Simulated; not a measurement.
**C8H8: geometry at several levels**

The task, for C8H8: geometry at several levels.

Computed with an electronic-structure code (the levels named in each step, unless a step's input says otherwise).

## (1) The system as given

Bond lengths (14 of 16 bonds, heavy atoms first): C1–C2 1.345 Å, C2–C3 1.447 Å, C3–C4 1.345 Å, C4–C5 1.432 Å, C5–C6 1.345 Å, C2–C7 1.474 Å, C6–C7 1.447 Å, C7–C8 1.345 Å, C1–H9 1.074 Å, C1–H10 1.077 Å, C3–H11 1.081 Å, C4–H12 1.080 Å, C5–H13 1.080 Å, C6–H14 1.081 Å. Angles (14 of 24 angles, heavy atoms first): C1–C2–C3 119.1°, C1–C2–C7 123.8°, C3–C2–C7 117.1°, C2–C3–C4 122.5°, C3–C4–C5 120.4°, C4–C5–C6 120.4°, C5–C6–C7 122.5°, C2–C7–C6 117.1°, C2–C7–C8 123.8°, C6–C7–C8 119.1°, C2–C1–H9 123.2°, C2–C1–H10 120.7°, C2–C3–H11 116.8°, C4–C3–H11 120.7°.

Structure file:

```xyz
16

C    -0.2459    1.7369    1.4813
C    -0.0227    0.8165    0.5255
C     0.7353    1.1906   -0.6487
C     0.9973    0.3259   -1.6445
C     0.5245   -1.0235   -1.5756
C    -0.1860   -1.4424   -0.5136
C    -0.5080   -0.5732    0.5973
C    -1.2227   -1.0635    1.6264
H    -0.7992    1.5299    2.3787
H     0.1318    2.7397    1.3770
H     1.0897    2.2107   -0.6962
H     1.5666    0.6320   -2.5102
H     0.7501   -1.6941   -2.3921
H    -0.5449   -2.4604   -0.4566
H    -1.5517   -2.0888    1.6276
H    -1.4983   -0.4766    2.4830
```

## (2) A rough first relaxation, PBE-D4/def2-SVP

Contents of input.yaml:

```yaml
crystal:
  periodic: [false, false, false]
  atoms:
    - { symbol: C, position_ang: [-0.24588, 1.73685, 1.48129] }
    - { symbol: C, position_ang: [-0.02266, 0.81649, 0.52555] }
    - { symbol: C, position_ang: [0.7353, 1.19062, -0.6487] }
    - { symbol: C, position_ang: [0.99734, 0.32587, -1.64454] }
    - { symbol: C, position_ang: [0.52446, -1.02355, -1.57565] }
    - { symbol: C, position_ang: [-0.18601, -1.44244, -0.51362] }
    - { symbol: C, position_ang: [-0.50797, -0.57321, 0.59729] }
    - { symbol: C, position_ang: [-1.22274, -1.06355, 1.62638] }
    - { symbol: H, position_ang: [-0.79918, 1.5299, 2.37866] }
    - { symbol: H, position_ang: [0.13181, 2.73974, 1.37702] }
    - { symbol: H, position_ang: [1.08967, 2.21066, -0.69615] }
    - { symbol: H, position_ang: [1.56658, 0.63196, -2.51017] }
    - { symbol: H, position_ang: [0.75011, -1.69408, -2.39206] }
    - { symbol: H, position_ang: [-0.54491, -2.46041, -0.45659] }
    - { symbol: H, position_ang: [-1.55171, -2.08877, 1.62756] }
    - { symbol: H, position_ang: [-1.49833, -0.47658, 2.48298] }
basis:
  gaussian: { orbitals: def2-SVP }
hamiltonian:
  xc: pbe
  dispersion: d4
relax:
  f_tol: 0.03
  max_steps: 200
```

Command:

```
$ dft run input.yaml --threads 4 --pin off --max-ram 10240MiB --backend cpu --events-out ev --progress --plain --runs-dir out
```

Output, shortened:

```text
Warning: RAYON_NUM_THREADS=4 ignored (pool sized by the plan → 4); use --threads N
[...]
Functional definition: PBE
[...]
1728 factors; their error is unknown
[...]
mean field -8407.47030133 eV, -308.9688347859 hartree, gradient 2.5e-5 eV, S^2 0.000000; 0 other end points of the search recorded, 0 dependent functions left out
[...]
reference -8407.47033551 eV, -308.9688360421 hartree; 28, 28 occupied and 124, 124 virtual orbitals, 1728 factors
relax step   1: F+E_penalty+E_count = -8407.92478670 eV  Δ(F+E_penalty+E_count) = +0.000e0 eV  max|allowed force component| = 8.290e-1 eV/Å  Δτ_max = 0.0000 Å  (34 SCF iters, accepted)
[...]
relax step   3: F+E_penalty+E_count = -8408.07675006 eV  Δ(F+E_penalty+E_count) = -1.057e-2 eV  max|allowed force component| = 4.045e-2 eV/Å  Δτ_max = 0.0121 Å  (36 SCF iters, accepted)
[...]
relax step   4: F+E_penalty+E_count = -8408.07686640 eV  Δ(F+E_penalty+E_count) = -1.163e-4 eV  max|allowed force component| = 1.517e-2 eV/Å  Δτ_max = 0.0029 Å  (36 SCF iters, accepted)
1728 factors; their error is unknown
[...]
mean field -8407.62875702 eV, -308.9746579252 hartree, gradient 9.7e-6 eV, S^2 0.000000; 1 other end points of the search recorded, 0 dependent functions left out
[...]
reference -8407.62879196 eV, -308.9746592091 hartree; 28, 28 occupied and 124, 124 virtual orbitals, 1728 factors
Total energy: -8408.07690134 eV, -308.9911269251 hartree
Atom 0 at    -0.246388     1.765405     1.499769 Å, force    -0.000869     0.001390     0.001806 eV/Å
Atom 1 at    -0.020198     0.830273     0.529526 Å, force    -0.002868    -0.007468     0.002444 eV/Å
Atom 2 at     0.745092     1.208766    -0.656359 Å, force     0.003048    -0.000108    -0.007089 eV/Å
Atom 3 at     1.009806     0.329673    -1.666379 Å, force     0.004043     0.015166     0.002466 eV/Å
Atom 4 at     0.532014    -1.036535    -1.596173 Å, force    -0.006911    -0.013847     0.003576 eV/Å
Atom 5 at    -0.189579    -1.463445    -0.519107 Å, force     0.003310    -0.002804    -0.006380 eV/Å
Atom 6 at    -0.514731    -0.585026     0.602457 Å, force     0.001231     0.008220     0.000979 eV/Å
Atom 7 at    -1.240754    -1.083606     1.647115 Å, force    -0.001068    -0.000520     0.002134 eV/Å
Atom 8 at    -0.813976     1.547979     2.415989 Å, force     0.001489     0.002096    -0.001590 eV/Å
Atom 9 at     0.144259     2.787760     1.385627 Å, force    -0.000138     0.000781     0.001108 eV/Å
Atom 10 at     1.108790     2.246839    -0.710904 Å, force     0.000281    -0.001367    -0.001813 eV/Å
Atom 11 at     1.589734     0.652507    -2.544541 Å, force    -0.000397     0.000829     0.002379 eV/Å
Atom 12 at     0.757353    -1.728553    -2.422030 Å, force    -0.001636     0.000103     0.001949 eV/Å
Atom 13 at    -0.552163    -2.502030    -0.466952 Å, force     0.001403     0.000594    -0.001706 eV/Å
Atom 14 at    -1.573953    -2.132304     1.639612 Å, force    -0.000815    -0.000332     0.001031 eV/Å
Atom 15 at    -1.519426    -0.478204     2.521599 Å, force    -0.000103    -0.002732    -0.001295 eV/Å
Dipole moment:     0.003211    -0.001473    -0.006814 e Å
```

Wall time 4.1 s (4 threads of AMD EPYC 9R45 (Zen 5), shared host); peak memory 0.23 GiB.

The steps of the relaxation:

```
step  E - E(step 1) (eV)  largest force component (eV/Å)
   1              0.0000                          0.8290
   2             -0.1414                          0.2103
   3             -0.1520                          0.0404
   4             -0.1521                          0.0152
```

Step 1 is the start.

Before: Bond lengths (14 of 16 bonds, heavy atoms first): C1–C2 1.345 Å, C2–C3 1.447 Å, C3–C4 1.345 Å, C4–C5 1.432 Å, C5–C6 1.345 Å, C2–C7 1.474 Å, C6–C7 1.447 Å, C7–C8 1.345 Å, C1–H9 1.074 Å, C1–H10 1.077 Å, C3–H11 1.081 Å, C4–H12 1.080 Å, C5–H13 1.080 Å, C6–H14 1.081 Å. Angles (14 of 24 angles, heavy atoms first): C1–C2–C3 119.1°, C1–C2–C7 123.8°, C3–C2–C7 117.1°, C2–C3–C4 122.5°, C3–C4–C5 120.4°, C4–C5–C6 120.4°, C5–C6–C7 122.5°, C2–C7–C6 117.1°, C2–C7–C8 123.8°, C6–C7–C8 119.1°, C2–C1–H9 123.2°, C2–C1–H10 120.7°, C2–C3–H11 116.8°, C4–C3–H11 120.7°.

After: Bond lengths (14 of 16 bonds, heavy atoms first): C1–C2 1.366 Å, C2–C3 1.461 Å, C3–C4 1.365 Å, C4–C5 1.449 Å, C5–C6 1.365 Å, C2–C7 1.501 Å, C6–C7 1.461 Å, C7–C8 1.366 Å, C1–H9 1.099 Å, C1–H10 1.100 Å, C3–H11 1.101 Å, C4–H12 1.101 Å, C5–H13 1.101 Å, C6–H14 1.101 Å. Angles (14 of 24 angles, heavy atoms first): C1–C2–C3 119.1°, C1–C2–C7 123.8°, C3–C2–C7 117.1°, C2–C3–C4 122.4°, C3–C4–C5 120.5°, C4–C5–C6 120.5°, C5–C6–C7 122.4°, C2–C7–C6 117.1°, C2–C7–C8 123.8°, C6–C7–C8 119.1°, C2–C1–H9 122.8°, C2–C1–H10 120.2°, C2–C3–H11 117.2°, C4–C3–H11 120.4°.

## (3) Relaxation, HF/STO-3G

Contents of input.yaml:

```yaml
crystal:
  periodic: [false, false, false]
  atoms:
    - { symbol: C, position_ang: [-0.24638792, 1.76540474, 1.49976868] }
    - { symbol: C, position_ang: [-0.02019816, 0.83027294, 0.52952614] }
    - { symbol: C, position_ang: [0.74509177, 1.20876645, -0.65635877] }
    - { symbol: C, position_ang: [1.00980602, 0.32967308, -1.66637939] }
    - { symbol: C, position_ang: [0.53201416, -1.03653514, -1.59617285] }
    - { symbol: C, position_ang: [-0.18957924, -1.4634447, -0.51910672] }
    - { symbol: C, position_ang: [-0.51473057, -0.58502556, 0.60245719] }
    - { symbol: C, position_ang: [-1.24075416, -1.08360615, 1.64711525] }
    - { symbol: H, position_ang: [-0.81397643, 1.54797939, 2.41598948] }
    - { symbol: H, position_ang: [0.14425865, 2.78776032, 1.38562698] }
    - { symbol: H, position_ang: [1.10879008, 2.24683915, -0.7109044] }
    - { symbol: H, position_ang: [1.58973408, 0.65250655, -2.54454119] }
    - { symbol: H, position_ang: [0.7573528, -1.72855311, -2.42202974] }
    - { symbol: H, position_ang: [-0.55216281, -2.50203, -0.46695172] }
    - { symbol: H, position_ang: [-1.57395269, -2.13230383, 1.63961211] }
    - { symbol: H, position_ang: [-1.51942557, -0.47820414, 2.52159895] }
basis:
  gaussian: { orbitals: STO-3G }
hamiltonian:
  xc: hf
relax:
  f_tol: 0.004
  max_steps: 150
```

Command:

```
$ dft run input.yaml --threads 4 --pin off --max-ram 10240MiB --backend cpu --events-out ev --progress --plain --runs-dir out
```

Output, shortened:

```text
Warning: RAYON_NUM_THREADS=4 ignored (pool sized by the plan → 4); use --threads N
[...]
Functional definition: HF
[...]
755 factors; integrals over basis functions are off by at most 1.3e-5 eV
[...]
mean field -8266.03324165 eV, -303.7711187119 hartree, gradient 3.0e-5 eV, S^2 0.000000; 0 other end points of the search recorded, 0 dependent functions left out
[...]
reference -8266.03324165 eV, -303.7711187119 hartree; 28, 28 occupied and 20, 20 virtual orbitals, 755 factors
relax step   1: F+E_penalty+E_count = -8266.03324165 eV  Δ(F+E_penalty+E_count) = +0.000e0 eV  max|allowed force component| = 2.768e0 eV/Å  Δτ_max = 0.0000 Å  (31 SCF iters, accepted)
[...]
relax step   7: F+E_penalty+E_count = -8266.38155658 eV  Δ(F+E_penalty+E_count) = -7.932e-5 eV  max|allowed force component| = 5.526e-3 eV/Å  Δτ_max = 0.0018 Å  (27 SCF iters, accepted)
[...]
Atom 6 at    -0.524049    -0.585387     0.619424 Å, force     0.000033     0.000020    -0.000020 eV/Å
Atom 7 at    -1.227689    -1.067982     1.631440 Å, force    -0.000277    -0.000408    -0.000065 eV/Å
Atom 8 at    -0.801667     1.535688     2.388126 Å, force     0.000028    -0.000136    -0.000027 eV/Å
Atom 9 at     0.131073     2.751901     1.389392 Å, force    -0.000113     0.000113     0.000062 eV/Å
Atom 10 at     1.107768     2.227736    -0.721734 Å, force    -0.000096     0.000072    -0.000005 eV/Å
Atom 11 at     1.571446     0.642606    -2.516767 Å, force    -0.000051    -0.000074     0.000031 eV/Å
Atom 12 at     0.750174    -1.706972    -2.395826 Å, force    -0.000010     0.000099     0.000014 eV/Å
Atom 13 at    -0.540369    -2.487865    -0.478932 Å, force     0.000034    -0.000048     0.000083 eV/Å
Atom 14 at    -1.562359    -2.095706     1.639389 Å, force    -0.000043    -0.000048     0.000129 eV/Å
Atom 15 at    -1.504702    -0.478309     2.492236 Å, force     0.000082     0.000093    -0.000050 eV/Å
Dipole moment:     0.005308    -0.002433    -0.011225 e Å
```

Wall time 2.4 s (4 threads of AMD EPYC 9R45 (Zen 5), shared host); peak memory 0.13 GiB.

Step by step:

| step | E - E(step 1) (eV) | largest force component (eV/Å) |
| --- | --- | --- |
| 1 | 0.0000 | 2.7678 |
| 2 | -0.3339 | 0.6954 |
| 3 | -0.3474 | 0.0767 |
| 4 | -0.3482 | 0.0222 |
| 5 | -0.3482 | 0.0212 |
| 6 | -0.3482 | 0.0385 |
| 7 | -0.3483 | 0.0055 |
| 8 | -0.3483 | 0.0004 |

Step 1 is the start. Step 6 was tried and not accepted.

Before: Bond lengths (14 of 16 bonds, heavy atoms first): C1–C2 1.366 Å, C2–C3 1.461 Å, C3–C4 1.365 Å, C4–C5 1.449 Å, C5–C6 1.365 Å, C2–C7 1.501 Å, C6–C7 1.461 Å, C7–C8 1.366 Å, C1–H9 1.099 Å, C1–H10 1.100 Å, C3–H11 1.101 Å, C4–H12 1.101 Å, C5–H13 1.101 Å, C6–H14 1.101 Å. Angles (14 of 24 angles, heavy atoms first): C1–C2–C3 119.1°, C1–C2–C7 123.8°, C3–C2–C7 117.1°, C2–C3–C4 122.4°, C3–C4–C5 120.5°, C4–C5–C6 120.5°, C5–C6–C7 122.4°, C2–C7–C6 117.1°, C2–C7–C8 123.8°, C6–C7–C8 119.1°, C2–C1–H9 122.8°, C2–C1–H10 120.2°, C2–C3–H11 117.2°, C4–C3–H11 120.4°.

After: Bond lengths (14 of 16 bonds, heavy atoms first): C1–C2 1.324 Å, C2–C3 1.491 Å, C3–C4 1.322 Å, C4–C5 1.476 Å, C5–C6 1.322 Å, C2–C7 1.509 Å, C6–C7 1.491 Å, C7–C8 1.324 Å, C1–H9 1.080 Å, C1–H10 1.081 Å, C3–H11 1.083 Å, C4–H12 1.083 Å, C5–H13 1.083 Å, C6–H14 1.083 Å. Angles (14 of 24 angles, heavy atoms first): C1–C2–C3 119.8°, C1–C2–C7 123.8°, C3–C2–C7 116.4°, C2–C3–C4 122.7°, C3–C4–C5 120.9°, C4–C5–C6 120.9°, C5–C6–C7 122.7°, C2–C7–C6 116.4°, C2–C7–C8 123.8°, C6–C7–C8 119.8°, C2–C1–H9 123.2°, C2–C1–H10 121.1°, C2–C3–H11 116.3°, C4–C3–H11 121.0°.

## (4) Relaxation, HF/6-31G*

input.yaml, as its differences from that of step 3:

```diff
@@ -20,3 +20,3 @@
 basis:
-  gaussian: { orbitals: STO-3G }
+  gaussian: { orbitals: "6-31G*" }
 hamiltonian:
```

Command:

```
$ dft run input.yaml --threads 4 --pin off --max-ram 10240MiB --backend cpu --events-out ev --progress --plain --runs-dir out
```

Output, shortened:

```text
Warning: RAYON_NUM_THREADS=4 ignored (pool sized by the plan → 4); use --threads N
[...]
[... 1 set-up line as earlier in the session ...]
[...]
1592 factors; integrals over basis functions are off by at most 3.8e-4 eV
[...]
mean field -8368.31199370 eV, -307.5297935230 hartree, gradient 1.4e-5 eV, S^2 0.000000; 0 other end points of the search recorded, 0 dependent functions left out
[...]
reference -8368.31199370 eV, -307.5297935230 hartree; 28, 28 occupied and 108, 108 virtual orbitals, 1592 factors
relax step   1: F+E_penalty+E_count = -8368.31199370 eV  Δ(F+E_penalty+E_count) = +0.000e0 eV  max|allowed force component| = 1.828e0 eV/Å  Δτ_max = 0.0000 Å  (37 SCF iters, accepted)
[...]
relax step   6: F+E_penalty+E_count = -8368.57534575 eV  Δ(F+E_penalty+E_count) = -2.821e-5 eV  max|allowed force component| = 5.056e-3 eV/Å  Δτ_max = 0.0016 Å  (27 SCF iters, accepted)
[...]
Atom 6 at    -0.519531    -0.582445     0.613088 Å, force    -0.000338    -0.000103    -0.000029 eV/Å
Atom 7 at    -1.225678    -1.075184     1.627411 Å, force     0.000187    -0.000543    -0.000195 eV/Å
Atom 8 at    -0.796008     1.549824     2.378044 Å, force    -0.000099    -0.000166    -0.000142 eV/Å
Atom 9 at     0.137953     2.747779     1.370730 Å, force     0.000029    -0.000143    -0.000186 eV/Å
Atom 10 at     1.103017     2.215934    -0.714600 Å, force    -0.000012    -0.000023     0.000193 eV/Å
Atom 11 at     1.565921     0.647502    -2.500095 Å, force    -0.000134    -0.000041     0.000091 eV/Å
Atom 12 at     0.740505    -1.704930    -2.380492 Å, force    -0.000081     0.000171     0.000118 eV/Å
Atom 13 at    -0.540655    -2.473743    -0.475270 Å, force    -0.000133     0.000013     0.000053 eV/Å
Atom 14 at    -1.552319    -2.099335     1.622051 Å, force     0.000035    -0.000148     0.000012 eV/Å
Atom 15 at    -1.503165    -0.495760     2.487043 Å, force     0.000209     0.000122     0.000076 eV/Å
Dipole moment:     0.008016    -0.003680    -0.016976 e Å
```

Run time: 6 s. Hardware: 4 threads of AMD EPYC 9R45 (Zen 5), shared host; peak memory 0.4 GiB.

Step by step:

```csv
step,energy from step 1 (eV),largest force component (eV/Å)
1,0.0000,1.8277
2,-0.2501,0.6061
3,-0.2629,0.0626
4,-0.2633,0.0191
5,-0.2633,0.0183
6,-0.2634,0.0051
7,-0.2634,0.0006
```

Step 1 is the start.

Before: Bond lengths (14 of 16 bonds, heavy atoms first): C1–C2 1.366 Å, C2–C3 1.461 Å, C3–C4 1.365 Å, C4–C5 1.449 Å, C5–C6 1.365 Å, C2–C7 1.501 Å, C6–C7 1.461 Å, C7–C8 1.366 Å, C1–H9 1.099 Å, C1–H10 1.100 Å, C3–H11 1.101 Å, C4–H12 1.101 Å, C5–H13 1.101 Å, C6–H14 1.101 Å. Angles (14 of 24 angles, heavy atoms first): C1–C2–C3 119.1°, C1–C2–C7 123.8°, C3–C2–C7 117.1°, C2–C3–C4 122.4°, C3–C4–C5 120.5°, C4–C5–C6 120.5°, C5–C6–C7 122.4°, C2–C7–C6 117.1°, C2–C7–C8 123.8°, C6–C7–C8 119.1°, C2–C1–H9 122.8°, C2–C1–H10 120.2°, C2–C3–H11 117.2°, C4–C3–H11 120.4°.

After: Bond lengths (14 of 16 bonds, heavy atoms first): C1–C2 1.331 Å, C2–C3 1.473 Å, C3–C4 1.328 Å, C4–C5 1.464 Å, C5–C6 1.328 Å, C2–C7 1.500 Å, C6–C7 1.473 Å, C7–C8 1.331 Å, C1–H9 1.073 Å, C1–H10 1.075 Å, C3–H11 1.076 Å, C4–H12 1.075 Å, C5–H13 1.075 Å, C6–H14 1.076 Å. Angles (14 of 24 angles, heavy atoms first): C1–C2–C3 119.2°, C1–C2–C7 124.1°, C3–C2–C7 116.7°, C2–C3–C4 122.5°, C3–C4–C5 120.8°, C4–C5–C6 120.8°, C5–C6–C7 122.5°, C2–C7–C6 116.7°, C2–C7–C8 124.1°, C6–C7–C8 119.2°, C2–C1–H9 123.2°, C2–C1–H10 120.7°, C2–C3–H11 116.9°, C4–C3–H11 120.6°.

(Part 1 of 2 ends here.)
